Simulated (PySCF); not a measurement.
# C₃H₇Ga: NMR shifts at several levels of theory

Aim: compute the NMR shifts of C₃H₇Ga (`C=C[CH2][GaH2]`) at several levels, and see how far they spread and what each costs.

Programs: PySCF 2.14.0, with density-fitted response routines of our own. Each step states its level of theory. These are calculated values for one molecule in the gas phase, unless marked as measured. Atoms count from 0, in the outputs and in this text.

1 further run of the same task is left out (for a known fault of the program). Runs told in other sessions of the task aren't counted.

### Step 1. The starting structure

11 atoms, charge 0, multiplicity 1; geometry from: GFN2-xTB. The atoms were then displaced at random by about 0.01 Å, so the start is not that level's minimum.

Bonds of the start (Å): C0–C1 1.30, C1–C2 1.48, C2–Ga3 2.10, C0–H4 1.10, C0–H5 1.11, C1–H6 1.08, C2–H7 1.08, C2–H8 1.10, Ga3–H9 1.58, Ga3–H10 1.56.

### Step 2. Relaxing the molecule at PBE0-D3(BJ)/def2-SVP

What the job is given:

```
{"job": {"xc": "PBE0", "basis": "def2-SVP", "d3": "d3bj", "grid": 1, "shake": 0.01, "kind": "geom"}, "charge": 0, "multiplicity": 1}
C     -1.369580     0.927060     0.203220
C     -0.903490    -0.152500     0.751920
C      0.034960    -1.055340     0.047030
Ga     1.813540     0.051370    -0.135660
H     -1.147640     1.205950    -0.833580
H     -2.089440     1.599120     0.709500
H     -1.146000    -0.401510     1.776510
H     -0.284790    -1.286440    -0.958020
H      0.202890    -1.989170     0.611280
H      1.715720     1.609610     0.093550
H      3.211950    -0.533980    -0.496480
```

Launch:

```
OMP_NUM_THREADS=1 python probes_run.py task.json out
```

This one command runs all jobs of the session in turn.

What it wrote:

```text
step   0  E = -2042.59679212  max force = 0.051295
step   1  E = -2042.60428239  max force = 0.011054
step   2  E = -2042.60562304  max force = 0.007042
step   3  E = -2042.60565464  max force = 0.008134
step   4  E = -2042.60625690  max force = 0.003272
step   5  E = -2042.60646800  max force = 0.001018
step   6  E = -2042.60675546  max force = 0.002086
step   7  E = -2042.60709147  max force = 0.003915
step   8  E = -2042.60734108  max force = 0.004280
step   9  E = -2042.60752675  max force = 0.002257
step  10  E = -2042.60764628  max force = 0.000775
step  11  E = -2042.60766366  max force = 0.000753
step  12  E = -2042.60769193  max force = 0.000377
step  13  E = -2042.60771522  max force = 0.000397
step  14  E = -2042.60778793  max force = 0.001579
step  15  E = -2042.60787689  max force = 0.003327
step  16  E = -2042.60798482  max force = 0.002935
step  17  E = -2042.60819098  max force = 0.001623
step  18  E = -2042.60830357  max force = 0.001696
step  19  E = -2042.60851646  max force = 0.001574
step  20  E = -2042.60935456  max force = 0.004736
step  21  E = -2042.60807324  max force = 0.018331
step  22  E = -2042.60969509  max force = 0.010892
step  23  E = -2042.60928889  max force = 0.004652
step  24  E = -2042.61042959  max force = 0.003776
step  25  E = -2042.61130632  max force = 0.003492
step  26  E = -2042.61173203  max force = 0.005819
step  27  E = -2042.61161944  max force = 0.003205
step  28  E = -2042.61204872  max force = 0.001302
step  29  E = -2042.61216690  max force = 0.002933
step  30  E = -2042.61223392  max force = 0.000879
step  31  E = -2042.61227410  max force = 0.000597
step  32  E = -2042.61228791  max force = 0.000747
step  33  E = -2042.61229196  max force = 0.000240
optimisation converged
```

It took 2.4 min on 1 thread of Arm Neoverse V1, shared host; peak memory 0.47 GiB.

The steps of the relaxation: (not every step is listed)

| step | energy from step 0 (eV) | largest force component (eV/Å) |
| --- | --- | --- |
| 0 | 0.0000 | 2.6377 |
| 1 | -0.2038 | 0.5684 |
| 2 | -0.2403 | 0.3621 |
| 3 | -0.2412 | 0.4183 |
| 4 | -0.2575 | 0.1683 |
| 5 | -0.2633 | 0.0523 |
| 6 | -0.2711 | 0.1073 |
| 7 | -0.2803 | 0.2013 |
| 8 | -0.2871 | 0.2201 |
| 10 | -0.2954 | 0.0399 |
| 12 | -0.2966 | 0.0194 |
| 14 | -0.2992 | 0.0812 |
| 16 | -0.3046 | 0.1509 |
| 18 | -0.3132 | 0.0872 |
| 20 | -0.3418 | 0.2435 |
| 22 | -0.3511 | 0.5601 |
| 24 | -0.3711 | 0.1942 |
| 26 | -0.4065 | 0.2992 |
| 28 | -0.4152 | 0.0670 |
| 29 | -0.4184 | 0.1508 |
| 30 | -0.4202 | 0.0452 |
| 31 | -0.4213 | 0.0307 |
| 32 | -0.4217 | 0.0384 |
| 33 | -0.4218 | 0.0123 |

Close pairs (by a distance rule), those that changed most:

| bond | before (Å) | after (Å) | change (Å) |
| --- | --- | --- | --- |
| C1–Ga3 | 2.866 | 2.320 | -0.546 |
| C2–Ga3 | 2.103 | 2.018 | -0.085 |
| C0–C1 | 1.298 | 1.359 | +0.062 |
| C2–H7 | 1.080 | 1.097 | +0.017 |
| C1–H6 | 1.082 | 1.098 | +0.016 |
| C0–H5 | 1.107 | 1.092 | -0.015 |
| Ga3–H9 | 1.578 | 1.564 | -0.014 |
| C1–C2 | 1.481 | 1.471 | -0.010 |

The end geometry stands in the next job.

| at the end point | value |
| --- | --- |
| point group (found at 0.08 Å tolerance) | C1 |
| rotational constants (GHz, main isotopes) | 8.861, 3.611, 2.933 |
| dipole moment (D) | 0.98 |

### Step 3. Nuclear shieldings: PBE0/pcSseg-2

What the job is given:

```
{"job": {"kind": "nmr", "xc": "PBE0", "basis": "pcSseg-2", "pop": false}, "charge": 0, "multiplicity": 1}
C     -1.118682     0.938532    -0.077362
C     -0.736143    -0.133202     0.666028
C      0.048730    -1.274897     0.172610
Ga     1.481378     0.140409     0.042786
H     -1.053310     0.930982    -1.170098
H     -1.583316     1.809337     0.389863
H     -0.855872    -0.054672     1.754659
H     -0.211448    -1.622034    -0.834974
H      0.167319    -2.096024     0.885634
H      2.180872     0.652651     1.344163
H      1.718635     0.683154    -1.404010
```

Method: GIAO PBE0/pcSseg-2 NMR shielding, non-relativistic, gas phase.

What it wrote:

```text
coarse grid: 40264 points
cycle   1  E = -2042.9304785077  dE = -3.200e-01  |g| = 1.130e+00  |ddm| = 2.207e+00
cycle   2  E = -2042.8339086510  dE =  9.657e-02  |g| = 1.519e+00  |ddm| = 8.037e-01
cycle   3  E = -2043.0188816532  dE = -1.850e-01  |g| = 1.002e-01  |ddm| = 5.225e-01
cycle   4  E = -2043.0197704924  dE = -8.888e-04  |g| = 2.734e-02  |ddm| = 6.685e-02
cycle   5  E = -2043.0199405394  dE = -1.700e-04  |g| = 6.536e-03  |ddm| = 2.264e-02
cycle   6  E = -2043.0199505158  dE = -9.976e-06  |g| = 2.224e-03  |ddm| = 5.885e-03
final grid: 84520 points
cycle   7  E = -2043.0199673816  dE =  2.154e-06  |g| = 3.624e-03  |ddm| = 4.933e-03
cycle   8  E = -2043.0199600292  dE =  7.352e-06  |g| = 6.368e-03  |ddm| = 6.420e-03
cycle   9  E = -2043.0199708517  dE = -1.082e-05  |g| = 2.188e-04  |ddm| = 4.109e-03
cycle  10  E = -2043.0199708647  dE = -1.303e-08  |g| = 6.180e-05  |ddm| = 2.508e-04
cycle  11  E = -2043.0199708650  dE = -2.615e-10  |g| = 4.064e-06  |ddm| = 1.685e-05
converged SCF energy = -2043.0199708650

GIAO shielding tensors (ppm)
atom      isotropic    diamagn.    paramagn.     s11        s22        s33       span
  0 C       72.031     254.130    -182.099    -30.419     86.493    160.018    190.438
  1 C       44.541     253.031    -208.490    -68.670     36.799    165.492    234.162
  2 C      158.509     244.891     -86.382    130.092    160.388    185.047     54.955
  3 Ga    1594.976    2640.444   -1045.468   1397.753   1448.496   1938.678    540.925
  4 H       26.523      32.182      -5.659     21.835     24.721     33.014     11.179
  5 H       26.107      30.336      -4.229     22.778     24.963     30.580      7.802
  6 H       25.099      30.897      -5.798     21.960     25.530     27.807      5.847
  7 H       29.270      29.926      -0.657     25.040     25.701     37.069     12.029
  8 H       28.990      28.723       0.266     25.274     25.706     35.989     10.715
  9 H       27.546      29.035      -1.489     20.809     22.118     39.711     18.902
 10 H       27.337      29.418      -2.082     20.894     22.491     38.625     17.731
```

It took 28 s on 1 thread of Arm Neoverse V1, shared host; peak memory 1.1 GiB.

The references, computed at this level on geometries of the same kind, shield at (ppm): ¹H TMS 31.25, ¹³C TMS 184.1, ⁷¹Ga GaH4- 1718. Their shielding less the atom's gives the shift. The references are single molecules in the gas phase. Shifts against hydride references such as AlH4− lie on their own scale. Atoms listed in one row are averaged.

| atoms | environment | σ (ppm) | δ (ppm) |
| --- | --- | --- | --- |
| C1 | alkene CH | 44.5 | 139.6 |
| C0 | terminal =CH2 carbon | 72.0 | 112.1 |
| C2 | allylic sp3 CH2 bonded to Ga | 158.5 | 25.6 |
| H6 | hydrogen on an alkene CH | 25.10 | 6.15 |
| H5 | hydrogen on a terminal =CH2 carbon | 26.11 | 5.14 |
| H4 | hydrogen on a terminal =CH2 carbon | 26.52 | 4.72 |
| H9, H10 | hydrogen on a Ga bonded to C | 27.44 | 3.80 |
| H7, H8 | hydrogen on an allylic sp3 CH2 bonded to Ga | 29.13 | 2.12 |
| Ga3 | Ga bonded to C, 2 H | 1595 | 123 |

### Step 4. Shielding tensors: mPW1PW91/pcSseg-2

Settings changed since step 3:

```diff
@@ -1,2 +1,2 @@
-{"job": {"kind": "nmr", "xc": "PBE0", "basis": "pcSseg-2", "pop": false}, "charge": 0, "multiplicity": 1}
+{"job": {"kind": "nmr", "xc": "mPW1PW91", "basis": "pcSseg-2", "pop": false}, "charge": 0, "multiplicity": 1}
 C     -1.118682     0.938532    -0.077362
```

Level: GIAO mPW1PW91/pcSseg-2 NMR shielding, non-relativistic, gas phase.

What it wrote:

```text
coarse grid: 40264 points
cycle   1  E = -2043.4677982865  dE = -3.186e-01  |g| = 1.115e+00  |ddm| = 2.196e+00
cycle   2  E = -2043.3728991191  dE =  9.490e-02  |g| = 1.500e+00  |ddm| = 8.005e-01
cycle   3  E = -2043.5551350868  dE = -1.822e-01  |g| = 1.004e-01  |ddm| = 5.209e-01
cycle   4  E = -2043.5560143329  dE = -8.792e-04  |g| = 2.770e-02  |ddm| = 6.429e-02
cycle   5  E = -2043.5561862307  dE = -1.719e-04  |g| = 6.443e-03  |ddm| = 2.228e-02
cycle   6  E = -2043.5561960606  dE = -9.830e-06  |g| = 2.155e-03  |ddm| = 5.824e-03
final grid: 84520 points
cycle   7  E = -2043.5561957370  dE =  1.963e-06  |g| = 3.486e-03  |ddm| = 4.864e-03
cycle   8  E = -2043.5561890128  dE =  6.724e-06  |g| = 6.100e-03  |ddm| = 6.135e-03
cycle   9  E = -2043.5561989457  dE = -9.933e-06  |g| = 2.190e-04  |ddm| = 3.927e-03
cycle  10  E = -2043.5561989588  dE = -1.314e-08  |g| = 6.015e-05  |ddm| = 2.498e-04
cycle  11  E = -2043.5561989591  dE = -2.765e-10  |g| = 4.534e-06  |ddm| = 1.769e-05
converged SCF energy = -2043.5561989591

GIAO shielding tensors (ppm)
atom      isotropic    diamagn.    paramagn.     s11        s22        s33       span
  0 C       71.341     254.214    -182.872    -31.446     85.959    159.511    190.956
  1 C       43.762     252.749    -208.987    -69.775     36.199    164.862    234.637
  2 C      157.797     244.905     -87.108    129.414    159.843    184.133     54.719
  3 Ga    1590.398    2640.970   -1050.571   1393.450   1443.405   1934.340    540.891
  4 H       26.580      32.212      -5.632     21.914     24.779     33.046     11.132
  5 H       26.171      30.321      -4.150     22.863     25.034     30.615      7.752
  6 H       25.167      30.896      -5.729     22.040     25.603     27.859      5.819
  7 H       29.321      29.955      -0.633     25.126     25.771     37.066     11.940
  8 H       29.048      28.725       0.323     25.352     25.787     36.003     10.651
  9 H       27.594      29.089      -1.495     20.865     22.178     39.739     18.873
 10 H       27.389      29.495      -2.106     20.953     22.551     38.664     17.711
```

It took 28 s on 1 thread of Arm Neoverse V1, shared host; peak memory 1.1 GiB.

Key values: δ C1 139.8, C0 112.2, C2 25.7, Ga3 120, H6 6.13, H5 5.12 ppm.

### Step 5. Shielding tensors: WP04/pcSseg-2

Settings changed since step 4:

```diff
@@ -1,2 +1,2 @@
-{"job": {"kind": "nmr", "xc": "mPW1PW91", "basis": "pcSseg-2", "pop": false}, "charge": 0, "multiplicity": 1}
+{"job": {"kind": "nmr", "xc": "WP04", "basis": "pcSseg-2", "pop": false}, "charge": 0, "multiplicity": 1}
 C     -1.118682     0.938532    -0.077362
```

Method: GIAO WP04/pcSseg-2 NMR shielding, non-relativistic, gas phase.

What it wrote:

```text
coarse grid: 40264 points
cycle   1  E = -2057.1539998374  dE = -3.668e-01  |g| = 6.749e-01  |ddm| = 2.149e+00
cycle   2  E = -2057.0233349217  dE =  1.307e-01  |g| = 9.246e-01  |ddm| = 1.049e+00
cycle   3  E = -2057.2449560741  dE = -2.216e-01  |g| = 1.372e-01  |ddm| = 7.466e-01
cycle   4  E = -2057.2485424970  dE = -3.586e-03  |g| = 6.348e-02  |ddm| = 1.140e-01
cycle   5  E = -2057.2490456065  dE = -5.031e-04  |g| = 1.059e-02  |ddm| = 3.280e-02
cycle   6  E = -2057.2490706482  dE = -2.504e-05  |g| = 2.896e-03  |ddm| = 1.059e-02
cycle   7  E = -2057.2490715318  dE = -8.836e-07  |g| = 2.306e-03  |ddm| = 3.641e-03
final grid: 84520 points
cycle   8  E = -2057.2490702694  dE =  5.104e-06  |g| = 4.994e-03  |ddm| = 6.581e-03
cycle   9  E = -2057.2490454685  dE =  2.480e-05  |g| = 1.084e-02  |ddm| = 1.000e-02
cycle  10  E = -2057.2490768782  dE = -3.141e-05  |g| = 2.277e-04  |ddm| = 6.863e-03
cycle  11  E = -2057.2490768859  dE = -7.715e-09  |g| = 1.914e-05  |ddm| = 1.114e-04
cycle  12  E = -2057.2490768860  dE = -7.640e-11  |g| = 5.082e-06  |ddm| = 1.990e-05
converged SCF energy = -2057.2490768860

GIAO shielding tensors (ppm)
atom      isotropic    diamagn.    paramagn.     s11        s22        s33       span
  0 C       61.577     254.327    -192.750    -41.186     77.188    148.728    189.914
  1 C       32.115     252.982    -220.867    -81.598     26.260    151.683    233.281
  2 C      144.931     244.887     -99.956    117.596    148.736    168.460     50.864
  3 Ga    1574.635    2646.204   -1071.569   1395.242   1419.371   1909.291    514.049
  4 H       27.099      32.894      -5.795     22.822     25.458     33.017     10.194
  5 H       26.767      30.728      -3.960     23.765     25.704     30.833      7.068
  6 H       25.771      31.183      -5.412     22.858     26.313     28.141      5.284
  7 H       29.735      30.880      -1.144     25.953     26.625     36.628     10.675
  8 H       29.525      29.386       0.138     26.161     26.678     35.735      9.575
  9 H       28.376      29.826      -1.450     21.914     23.180     40.033     18.120
 10 H       28.217      30.361      -2.144     22.016     23.554     39.082     17.067
```

Run time: 29 s. Hardware: 1 thread of Arm Neoverse V1, shared host; peak memory 1.1 GiB.

Key values: δ C1 140.0, C0 110.5, C2 27.2, Ga3 92, H6 5.84, H5 4.84 ppm.

### Step 6. NMR shieldings: B97-2/pcSseg-2

Settings changed since step 5:

```diff
@@ -1,2 +1,2 @@
-{"job": {"kind": "nmr", "xc": "WP04", "basis": "pcSseg-2", "pop": false}, "charge": 0, "multiplicity": 1}
+{"job": {"kind": "nmr", "xc": "B97-2", "basis": "pcSseg-2", "pop": false}, "charge": 0, "multiplicity": 1}
 C     -1.118682     0.938532    -0.077362
```

Method: GIAO B97-2/pcSseg-2 NMR shielding, non-relativistic, gas phase.

What it wrote:

```text
coarse grid: 40264 points
cycle   1  E = -2043.8018794292  dE = -3.452e-01  |g| = 9.753e-01  |ddm| = 2.200e+00
cycle   2  E = -2043.7170252205  dE =  8.485e-02  |g| = 1.312e+00  |ddm| = 7.731e-01
cycle   3  E = -2043.8755312868  dE = -1.585e-01  |g| = 1.105e-01  |ddm| = 5.157e-01
cycle   4  E = -2043.8766897168  dE = -1.158e-03  |g| = 2.942e-02  |ddm| = 7.092e-02
cycle   5  E = -2043.8768836543  dE = -1.939e-04  |g| = 6.666e-03  |ddm| = 2.328e-02
cycle   6  E = -2043.8768945561  dE = -1.090e-05  |g| = 2.154e-03  |ddm| = 6.174e-03
cycle   7  E = -2043.8768954821  dE = -9.260e-07  |g| = 1.017e-03  |ddm| = 2.041e-03
final grid: 84520 points
cycle   8  E = -2043.8768917503  dE =  5.508e-07  |g| = 1.809e-03  |ddm| = 3.716e-03
cycle   9  E = -2043.8768896500  dE =  2.100e-06  |g| = 3.321e-03  |ddm| = 3.325e-03
cycle  10  E = -2043.8768926298  dE = -2.980e-06  |g| = 1.359e-04  |ddm| = 2.155e-03
cycle  11  E = -2043.8768926334  dE = -3.528e-09  |g| = 1.173e-05  |ddm| = 8.200e-05
cycle  12  E = -2043.8768926334  dE = -2.001e-11  |g| = 4.537e-06  |ddm| = 1.207e-05
converged SCF energy = -2043.8768926334

GIAO shielding tensors (ppm)
atom      isotropic    diamagn.    paramagn.     s11        s22        s33       span
  0 C       74.127     254.450    -180.322    -25.703     88.836    159.249    184.952
  1 C       46.836     253.517    -206.681    -63.526     39.961    164.073    227.599
  2 C      157.884     245.028     -87.144    130.333    159.907    183.412     53.079
  3 Ga    1595.841    2641.788   -1045.947   1404.094   1445.906   1937.525    533.431
  4 H       26.683      32.429      -5.746     22.071     24.907     33.070     10.999
  5 H       26.268      30.403      -4.135     22.950     25.138     30.717      7.767
  6 H       25.275      31.008      -5.733     22.189     25.665     27.969      5.780
  7 H       29.392      30.055      -0.663     25.265     25.868     37.042     11.777
  8 H       29.120      28.700       0.420     25.461     25.906     35.992     10.530
  9 H       27.701      29.259      -1.559     21.019     22.324     39.759     18.740
 10 H       27.507      29.694      -2.187     21.109     22.708     38.704     17.596
```

It took 28 s on 1 thread of Arm Neoverse V1, shared host; peak memory 1.1 GiB.

Key values: δ C1 136.6, C0 109.3, C2 25.6, Ga3 117, H6 6.08, H5 5.09 ppm.

### Step 7. NMR shieldings: BHandHLYP/pcSseg-2

Settings changed since step 6:

```diff
@@ -1,2 +1,2 @@
-{"job": {"kind": "nmr", "xc": "B97-2", "basis": "pcSseg-2", "pop": false}, "charge": 0, "multiplicity": 1}
+{"job": {"kind": "nmr", "xc": "BHandHLYP", "basis": "pcSseg-2", "pop": false}, "charge": 0, "multiplicity": 1}
 C     -1.118682     0.938532    -0.077362
```

With the program's defaults for keys left out, this is: GIAO BHandHLYP/pcSseg-2 NMR shielding, non-relativistic, gas phase.

What it wrote:

```text
coarse grid: 40264 points
cycle   1  E = -2043.2530993569  dE = -2.549e-01  |g| = 8.898e-01  |ddm| = 2.163e+00
cycle   2  E = -2043.2445729877  dE =  8.526e-03  |g| = 9.865e-01  |ddm| = 5.622e-01
cycle   3  E = -2043.3097439050  dE = -6.517e-02  |g| = 7.545e-02  |ddm| = 2.833e-01
cycle   4  E = -2043.3101346440  dE = -3.907e-04  |g| = 2.044e-02  |ddm| = 3.336e-02
cycle   5  E = -2043.3102312454  dE = -9.660e-05  |g| = 4.415e-03  |ddm| = 1.785e-02
cycle   6  E = -2043.3102372348  dE = -5.989e-06  |g| = 6.791e-04  |ddm| = 4.400e-03
final grid: 84520 points
cycle   7  E = -2043.3102355650  dE = -4.488e-08  |g| = 6.760e-04  |ddm| = 2.133e-03
cycle   8  E = -2043.3102355064  dE =  5.865e-08  |g| = 8.565e-04  |ddm| = 9.530e-04
cycle   9  E = -2043.3102356847  dE = -1.783e-07  |g| = 3.186e-05  |ddm| = 5.184e-04
cycle  10  E = -2043.3102356851  dE = -4.484e-10  |g| = 1.759e-05  |ddm| = 5.053e-05
converged SCF energy = -2043.3102356851

GIAO shielding tensors (ppm)
atom      isotropic    diamagn.    paramagn.     s11        s22        s33       span
  0 C       72.474     253.001    -180.527    -35.482     92.097    160.805    196.287
  1 C       41.328     251.926    -210.598    -79.675     37.544    166.113    245.788
  2 C      162.122     242.826     -80.705    135.753    161.832    188.780     53.027
  3 Ga    1635.917    2639.474   -1003.557   1456.727   1485.597   1965.429    508.702
  4 H       26.781      32.348      -5.567     22.168     24.911     33.265     11.097
  5 H       26.386      30.654      -4.267     23.039     25.100     31.021      7.982
  6 H       25.348      31.104      -5.756     22.121     25.996     27.926      5.804
  7 H       29.610      30.094      -0.483     25.325     26.130     37.376     12.051
  8 H       29.375      29.113       0.261     25.598     26.004     36.522     10.924
  9 H       27.901      29.075      -1.173     21.212     22.497     39.996     18.784
 10 H       27.739      29.486      -1.748     21.299     22.900     39.017     17.718
```

Run time: 27 s. Hardware: 1 thread of Arm Neoverse V1, shared host; peak memory 1.1 GiB.

In short: δ C1 142.9, C0 111.8, C2 22.1, Ga3 110, H6 6.10, H5 5.06 ppm.

### Step 8. Shielding tensors: CAM-B3LYP/pcSseg-2

Settings changed since step 7:

```diff
@@ -1,2 +1,2 @@
-{"job": {"kind": "nmr", "xc": "BHandHLYP", "basis": "pcSseg-2", "pop": false}, "charge": 0, "multiplicity": 1}
+{"job": {"kind": "nmr", "xc": "CAM-B3LYP", "basis": "pcSseg-2", "pop": false}, "charge": 0, "multiplicity": 1}
 C     -1.118682     0.938532    -0.077362
```

With the program's defaults for keys left out, this is: GIAO CAM-B3LYP/pcSseg-2 NMR shielding, non-relativistic, gas phase.

What it wrote:

```text
coarse grid: 40264 points
cycle   1  E = -2043.3973120681  dE = -2.470e-01  |g| = 1.112e+00  |ddm| = 2.170e+00
cycle   2  E = -2043.3515123631  dE =  4.580e-02  |g| = 1.390e+00  |ddm| = 6.704e-01
cycle   3  E = -2043.4754887386  dE = -1.240e-01  |g| = 9.180e-02  |ddm| = 3.735e-01
cycle   4  E = -2043.4759617710  dE = -4.730e-04  |g| = 2.796e-02  |ddm| = 4.023e-02
cycle   5  E = -2043.4761557256  dE = -1.940e-04  |g| = 3.927e-03  |ddm| = 2.248e-02
cycle   6  E = -2043.4761613932  dE = -5.668e-06  |g| = 9.511e-04  |ddm| = 5.383e-03
final grid: 84520 points
cycle   7  E = -2043.4761632614  dE = -5.492e-08  |g| = 1.037e-03  |ddm| = 2.114e-03
cycle   8  E = -2043.4761631072  dE =  1.543e-07  |g| = 1.411e-03  |ddm| = 1.348e-03
cycle   9  E = -2043.4761635094  dE = -4.023e-07  |g| = 7.786e-05  |ddm| = 7.437e-04
cycle  10  E = -2043.4761635108  dE = -1.352e-09  |g| = 3.087e-05  |ddm| = 6.380e-05
cycle  11  E = -2043.4761635112  dE = -3.611e-10  |g| = 1.690e-05  |ddm| = 4.361e-05
converged SCF energy = -2043.4761635112

GIAO shielding tensors (ppm)
atom      isotropic    diamagn.    paramagn.     s11        s22        s33       span
  0 C       68.892     252.266    -183.374    -38.124     86.043    158.756    196.880
  1 C       37.991     250.836    -212.845    -82.087     31.875    164.185    246.273
  2 C      158.505     242.112     -83.607    130.792    158.776    185.947     55.154
  3 Ga    1570.028    2639.377   -1069.349   1363.371   1435.895   1910.818    547.447
  4 H       26.642      31.989      -5.347     21.966     24.858     33.103     11.137
  5 H       26.225      30.648      -4.423     22.910     25.085     30.679      7.768
  6 H       25.197      31.003      -5.806     22.037     25.790     27.763      5.726
  7 H       29.448      29.997      -0.549     25.244     25.968     37.132     11.888
  8 H       29.168      29.348      -0.181     25.498     25.898     36.107     10.609
  9 H       27.593      28.669      -1.076     20.885     22.196     39.700     18.815
 10 H       27.414      29.021      -1.607     20.990     22.582     38.670     17.679
```

Run time: 40 s. Hardware: 1 thread of Arm Neoverse V1, shared host; peak memory 1.4 GiB.

This run: δ C1 144.6, C0 113.7, C2 24.0, Ga3 136, H6 6.14, H5 5.11 ppm.

[end of part 1 of 2]
